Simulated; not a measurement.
# ZnH2: what a guessed cell relaxes into

The task: take a trial cell of ZnH2 to zero force and stress.

Method: DFT PBE, scalar-relativistic, plane waves, PAW.

**1. The structure to begin with**

Symmetry: P6/mmm, No. 191, hexagonal system. Conventional cell: a = 3.817 Å, b = 3.817 Å, c = 14.000 Å, α = 90.00°, β = 90.00°, γ = 120.00°. Zn (site symmetry 6/mmm) has 6 H at 2.20 Å as nearest neighbours. H (site symmetry -6m2) is surrounded by 3 H at 2.20 Å and 3 Zn at 2.20 Å.

Structure file:

```cif
data_structure
_symmetry_space_group_name_H-M 'P6/mmm'
_symmetry_Int_Tables_number 191
_cell_length_a 3.8167
_cell_length_b 3.8167
_cell_length_c 14.0000
_cell_angle_alpha 90.000
_cell_angle_beta 90.000
_cell_angle_gamma 120.000
_cell_volume 176.62
loop_
_atom_site_label
_atom_site_type_symbol
_atom_site_symmetry_multiplicity
_atom_site_Wyckoff_symbol
_atom_site_fract_x
_atom_site_fract_y
_atom_site_fract_z
_atom_site_occupancy
Zn1 Zn 1 b 0.00000 0.00000 0.50000 1
H1 H 2 d 0.33333 0.66667 0.50000 1
```

A structure generator made this guess: random sheet by layer group and Wyckoff sites. The dimensions are guesses.

It is a sheet, periodic along a and b, with vacuum along c; volumes and pressures of the box carry no meaning, and space groups named for it are those of the box.

**2. A first look at the guess**

The input, input.yaml:

```yaml
crystal:
  lattice:
    - [3.816684, 0.0, 0.0]
    - [-1.908342, 3.305345, 0.0]
    - [0.0, 0.0, 14.0]
  atoms:
    - { symbol: Zn, position: [0.0, 0.0, 0.5] }
    - { symbol: H, position: [0.33333333, 0.66666667, 0.5] }
    - { symbol: H, position: [0.66666667, 0.33333333, 0.5] }
  periodic: [true, true, false]
basis:
  ecutwfc: 420
kpoints:
  mp_grid: { grid: [6, 6, 1] }
hamiltonian:
  xc: pbe
scf:
  occupations: { method: gaussian, width: 0.1 }
  lower_state_search: "off"
output:
  forces: true
  stress: true
  eigenvalues: true
```

On the command line:

```sh
$ dft run input.yaml --threads 1 --pin off --max-ram 2048MiB --backend cpu --events-out ev --progress --plain --runs-dir out
```

Log (excerpt; [...] marks lines left out):

```text
[...]
SCF converged after 8 iterations
Free energy (F): -3347.784313 eV
[...]
E sigma→0 (E₀):  -3347.775005 eV
Entropy (-TS):   -0.018617 eV (-6.206 meV/atom)
Fermi energy:    -3.474490 eV
[...]
--- Forces (eV/Å), atoms counted from 1 ---
  atom   1  Zn    -0.00000000    -0.00000000     0.00000000
  atom   2  H      0.00000000     0.00000000     0.00000000
  atom   3  H      0.00000000    -0.00000000     0.00000000
[...]
--- 2D stress c σ (N/m, compression-positive) ---
       -3.886510       0.000000       0.000000
        0.000000      -3.886510       0.000000
        0.000000       0.000000       0.000000
  P = ½ c Tr σ = -3.8865 N/m
--- Band table (eV; the first three rows and the last of 7) ---
  k-point 0: bands = ["-11.2350", "-10.4099", "-10.4099", "-10.3637", "-10.3637", "-10.0056", "-2.7521", "-1.9254 (-1.9254°)", "-0.4141 (-0.4174°)", "0.2690", "0.5736"]
[...]
  ° read free of the cell's end (the report's vacuum.weakly_bound_levels)
```

Run time: 2.4 s. Hardware: 1 thread of Arm Neoverse V1, shared host; peak memory 0.4 GiB.

From the probe: largest force 0.00 eV/Å, gap on this mesh none (metal). A guess like this is first relaxed loosely on the coarse mesh.

(Continued in part 2 of 3.)
